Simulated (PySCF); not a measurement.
# C2H7AlO (SMILES [CH3][Al]([CH3])[OH]): levels of theory compared

Aim: a comparison of 6 runs (BLYP/cc-pVDZ, CAM-B3LYP/cc-pVDZ, TPSS/cc-pVDZ, r2SCAN/cc-pVDZ, revPBE/cc-pVDZ, wB97X/cc-pVDZ) of C2H7AlO. 

Program for the calculation: PySCF 2.14.0.

1 further run of the same task is left out (set aside as unsound or not needed).

**1. Starting point**

The species is C2H7AlO (11 atoms), meant as a singlet with charge 0. As SMILES, `[CH3][Al]([CH3])[OH]`. The shape is that of a PBE0-D4/def2-TZVP optimisation.

Bond lengths: C1–Al2 1.945 Å, Al2–C3 1.954 Å, Al2–O4 1.705 Å, C1–H5 1.095 Å, C1–H6 1.095 Å, C1–H7 1.092 Å, C3–H8 1.096 Å, C3–H9 1.094 Å, C3–H10 1.094 Å, O4–H11 0.955 Å. Some angles: C1–Al2–C3 124.1°, C1–Al2–O4 115.8°, C3–Al2–O4 120.1°, Al2–C1–H5 111.5°, Al2–C1–H6 111.0°, Al2–C1–H7 111.9°, Al2–C3–H8 110.5°, Al2–C3–H9 112.7°, Al2–C3–H10 111.9°, Al2–O4–H11 123.0°.

**2. A single-point energy at BLYP/cc-pVDZ (run 1)**

The input, calc.py:

```python
from pyscf import gto, dft

mol = gto.Mole()
mol.atom = '''
C     -0.015900     1.513700    -1.055700
Al    -0.229400    -0.242300    -0.246600
C      0.537500    -0.754200     1.475800
O     -1.135900    -1.369900    -1.148400
H      1.037800     1.807200    -1.105000
H     -0.523000     2.283700    -0.464200
H     -0.425500     1.548200    -2.067700
H      1.530400    -1.197100     1.337200
H     -0.068800    -1.495100     2.004500
H      0.667000     0.108000     2.136200
H     -1.308600    -2.259500    -0.845500
'''
mol.max_memory = 1860
mol.basis = 'cc-pvdz'
mol.verbose = 3
mol.charge = 0
mol.build()

myscf = dft.RKS(mol, xc='blyp')
myscf.conv_tol = 1e-10
myscf.grids.level = 5
myscf.kernel()
if not myscf.converged:
    myscf = myscf.newton().run(myscf.mo_coeff, myscf.mo_occ)

e_tot = myscf.e_tot
print('E(%s) = %.9f' % ('BLYP', e_tot))
```

Launch:

```sh
OMP_NUM_THREADS=1 python calc.py
```

Standard output:

```text
converged SCF energy = -398.066314922548
E(BLYP) = -398.066314923
```

It took 57 s on 1 thread of Intel Xeon at 2.50GHz (Skylake/Cascade Lake), shared host; peak memory 0.48 GiB.

**3. The energy at CAM-B3LYP/cc-pVDZ (run 2)**

The input, input.xyz:

```xyz
11
C2H7AlO
C     -0.015900     1.513700    -1.055700
Al    -0.229400    -0.242300    -0.246600
C      0.537500    -0.754200     1.475800
O     -1.135900    -1.369900    -1.148400
H      1.037800     1.807200    -1.105000
H     -0.523000     2.283700    -0.464200
H     -0.425500     1.548200    -2.067700
H      1.530400    -1.197100     1.337200
H     -0.068800    -1.495100     2.004500
H      0.667000     0.108000     2.136200
H     -1.308600    -2.259500    -0.845500
```

The input, run.py:

```python
from pyscf import gto, dft

mol = gto.Mole()
mol.atom = 'input.xyz'
mol.max_memory = 1860
mol.charge = 0
mol.basis = 'cc-pvdz'
mol.verbose = 4
mol.spin = 0
mol.build()

mf = dft.RKS(mol, xc='cam-b3lyp')
mf.grids.level = 5
mf.conv_tol = 1e-10
mf.kernel()
if not mf.converged:
    mf = mf.newton().run(mf.mo_coeff, mf.mo_occ)

energy = mf.e_tot
print(f'total energy: {energy:.8f} hartree')
```

Launch:

```sh
OMP_NUM_THREADS=1 python run.py
```

Standard output:

```text
PySCF version 2.14.0

[... 79 lines left out ...]
converged SCF energy = -398.068158135132
total energy: -398.06815814 hartree
```

Run time: 92 s. Hardware: 1 thread of Intel Xeon at 2.50GHz (Skylake/Cascade Lake), shared host; peak memory 0.48 GiB.

Runs 3 to 5 aren't shown in full; the table further down has their settings and results.

**4. The energy at wB97X/cc-pVDZ (run 6)**

The input, run.py:

```python
from pyscf import gto, dft

mol = gto.M(
    atom='''
C   -0.015900   1.513700  -1.055700
Al  -0.229400  -0.242300  -0.246600
C    0.537500  -0.754200   1.475800
O   -1.135900  -1.369900  -1.148400
H    1.037800   1.807200  -1.105000
H   -0.523000   2.283700  -0.464200
H   -0.425500   1.548200  -2.067700
H    1.530400  -1.197100   1.337200
H   -0.068800  -1.495100   2.004500
H    0.667000   0.108000   2.136200
H   -1.308600  -2.259500  -0.845500
''',
    verbose=3,
    max_memory=1860,
    charge=0,
    spin=0,
    basis='cc-pvdz',
)

myscf = dft.RKS(mol)
myscf.xc = 'wb97x'
myscf.conv_tol = 1e-10
myscf.grids.level = 5
myscf.kernel()
if not myscf.converged:
    myscf = myscf.newton().run(myscf.mo_coeff, myscf.mo_occ)

energy = myscf.e_tot
print('Final energy', energy)
```

Launch:

```sh
OMP_NUM_THREADS=1 python run.py
```

Standard output:

```text
converged SCF energy = -398.097864431534
Final energy -398.0978644315336
```

It took 90 s on 1 thread of Intel Xeon at 2.50GHz (Skylake/Cascade Lake), shared host; peak memory 0.48 GiB.

**5. All runs side by side**

```tsv
run	level	energy (Eh)	dipole moment (D)	HOMO energy (eV)	LUMO energy (eV)	wall time
1	BLYP/cc-pVDZ	-398.066315	1.23	-6.01	-0.47	57 s
2	CAM-B3LYP/cc-pVDZ	-398.068158	1.35	-8.86	1.14	92 s
3	TPSS/cc-pVDZ	-398.184598	1.24	-6.29	-0.47	100 s
4	r2SCAN/cc-pVDZ	-398.027882	1.31	-6.47	-0.24	93 s
5	revPBE/cc-pVDZ	-398.034564	1.23	-6.12	-0.51	59 s
6	wB97X/cc-pVDZ	-398.097864	1.37	-9.91	2.17	90 s
```

**6. Results**

| quantity | value |
| --- | --- |
| run 6: total energy | -398.09786 Eh |
| run 6: dipole moment | 1.37 D |
| run 6: HOMO energy | -9.91 eV |
| run 6: LUMO energy | 2.17 eV |
| run 6: HOMO–LUMO gap | 12.08 eV |

**Reading.** The dipole moment (its size) runs from 1.23 D (revPBE/cc-pVDZ) to 1.37 D (wB97X/cc-pVDZ). The HOMO–LUMO gap runs from 5.54 eV (BLYP/cc-pVDZ) to 12.08 eV (wB97X/cc-pVDZ). Totals of different functionals can't be ranked against each other. All runs together took 8.2 min, the longest 100 s.
